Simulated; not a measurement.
**Rocksalt NaH, cell of 2 atoms**

What do PBEsol, HSE06 and r²SCAN give for the perfect crystal in this cell, and at what cost?

Method: density functional theory, PAW datasets, plane waves.

### Step 1. The system as built

2 atoms (1 Na, 1 H); a = 3.389 Å, b = 3.389 Å, c = 3.389 Å, α = 60.00°, β = 60.00°, γ = 60.00°.

Plan of the steps: (2) PBEsol single point at a 9×9×9 mesh, on 7 threads of Arm Neoverse-V2; (3) HSE06 single point at a 9×9×9 mesh, on 7 threads of Arm Neoverse-V2; (4) r²SCAN single point at a 9×9×9 mesh, on 7 threads of Arm Neoverse-V2.

Coordinates:

```cif
data_structure
_symmetry_space_group_name_H-M 'P 1'
_symmetry_Int_Tables_number 1
_cell_length_a 3.3890
_cell_length_b 3.3890
_cell_length_c 3.3890
_cell_angle_alpha 60.000
_cell_angle_beta 60.000
_cell_angle_gamma 60.000
_cell_volume 27.52
loop_
_atom_site_label
_atom_site_type_symbol
_atom_site_fract_x
_atom_site_fract_y
_atom_site_fract_z
_atom_site_occupancy
Na1 Na 0.00000 0.00000 0.00000 1
H1 H 0.50000 0.50000 0.50000 1
```

### Step 2. Single point with PBEsol

in.yaml

```yaml
crystal:
  lattice:
    - [0.000000, 2.396384, 2.396384]
    - [2.396384, 0.000000, 2.396384]
    - [2.396384, 2.396384, 0.000000]
  atoms:
    - { symbol: Na, position: [0.000000, 0.000000, 0.000000] }
    - { symbol: H, position: [0.500000, 0.500000, 0.500000] }
kpoints:
  mp_grid: { grid: [9, 9, 9] }
  band_path: { path: [VBM, CBM], npoints: 2 }
hamiltonian:
  xc: pbesol
scf:
  occupations: { method: fermi_dirac, width: 0.01 }
output:
  forces: true
  eigenvalues: true
  stress: true
  populations: true
```

Launch:

```
dft run in.yaml --threads 7 --pin off --max-ram 13300MiB --runs-dir r --events-out ev --progress --plain
```

From the report of the run (the log itself wasn't saved):

| item | value |
| --- | --- |
| plane waves | 537 |
| k points | 35 |
| bands | 9 |
| electrons | 10 |
| SCF iterations | 6 |
| free energy (eV) | -1491.9106 |
| E at zero smearing (eV) | -1491.9106 |
| Fermi energy (eV) | 2.863 |
| largest force (eV/Å) | 0.000 on atom 1 |
| pressure (GPa) | -0.02 |

Wall time 0.5 s (7 threads of Arm Neoverse-V2, shared host); peak memory 0.42 GiB.

Top filled level 0.904 eV, lowest empty level 4.822 eV: 3.92 eV apart at a 9×9×9 mesh.

Between the zone's band edges, which the band path joins, the gap is 3.605 eV.

### Step 3. Single point with HSE06

in.yaml: that of step 2 with these lines changed.

```diff
@@ -12,3 +12,3 @@
 hamiltonian:
-  xc: pbesol
+  xc: hse06
 scf:
@@ -18,3 +18,2 @@
   eigenvalues: true
-  stress: true
   populations: true
```

Launch:

```
dft run in.yaml --threads 7 --pin off --max-ram 13300MiB --runs-dir r --events-out ev --progress --plain
```

From the report of the run (the log itself wasn't saved):

| item | value |
| --- | --- |
| plane waves | 537 |
| k points | 35 |
| bands | 9 |
| electrons | 10 |
| SCF iterations | 9 |
| outer exchange loops | 2 |
| free energy (eV) | -1502.9021 |
| E at zero smearing (eV) | -1502.9021 |
| Fermi energy (eV) | 2.722 |
| largest force (eV/Å) | 0.000 on atom 1 |

It took 2.1 min on 7 threads of Arm Neoverse-V2, shared host; peak memory 1.4 GiB.

Top filled level 0.135 eV, lowest empty level 5.310 eV: 5.17 eV apart at a 9×9×9 mesh.

Between the zone's band edges, which the band path joins, the gap is 4.852 eV.

### Step 4. r²SCAN on the same atoms

in.yaml: that of step 3 with these lines changed.

```diff
@@ -12,3 +12,3 @@
 hamiltonian:
-  xc: hse06
+  xc: r2scan
 scf:
```

Launch:

```
dft run in.yaml --threads 7 --pin off --max-ram 13300MiB --runs-dir r --events-out ev --progress --plain
```

From the report of the run (the log itself wasn't saved):

| item | value |
| --- | --- |
| plane waves | 725 |
| k points | 35 |
| bands | 9 |
| electrons | 10 |
| SCF iterations | 6 |
| free energy (eV) | -1505.1363 |
| E at zero smearing (eV) | -1505.1363 |
| Fermi energy (eV) | 2.920 |
| largest force (eV/Å) | 0.000 on atom 1 |

Run time: 0.9 s. Hardware: 7 threads of Arm Neoverse-V2, shared host; peak memory 0.49 GiB.

Spacing of the frontier levels at a 9×9×9 mesh: 4.71 eV (0.565 to 5.278 eV).

Between the zone's band edges, which the band path joins, the gap is 4.403 eV.

### Step 5. Summary of results

```
 level                     time  top filled to lowest empty (eV)  gap over the zone (eV)  energy (eV/atom)  pressure (GPa)
PBEsol    0.5 s (7 CPU threads)                             3.92                    3.61         -745.9553           -0.02
 HSE06  2.1 min (7 CPU threads)                             5.17                    4.85         -751.4510               -
r²SCAN    0.9 s (7 CPU threads)                             4.71                    4.40         -752.5682               -
```

**Reading.** At the same k points, PBEsol gives a spacing 1.26 eV smaller and r²SCAN gives a spacing 0.46 eV smaller than the 5.17 eV of HSE06.
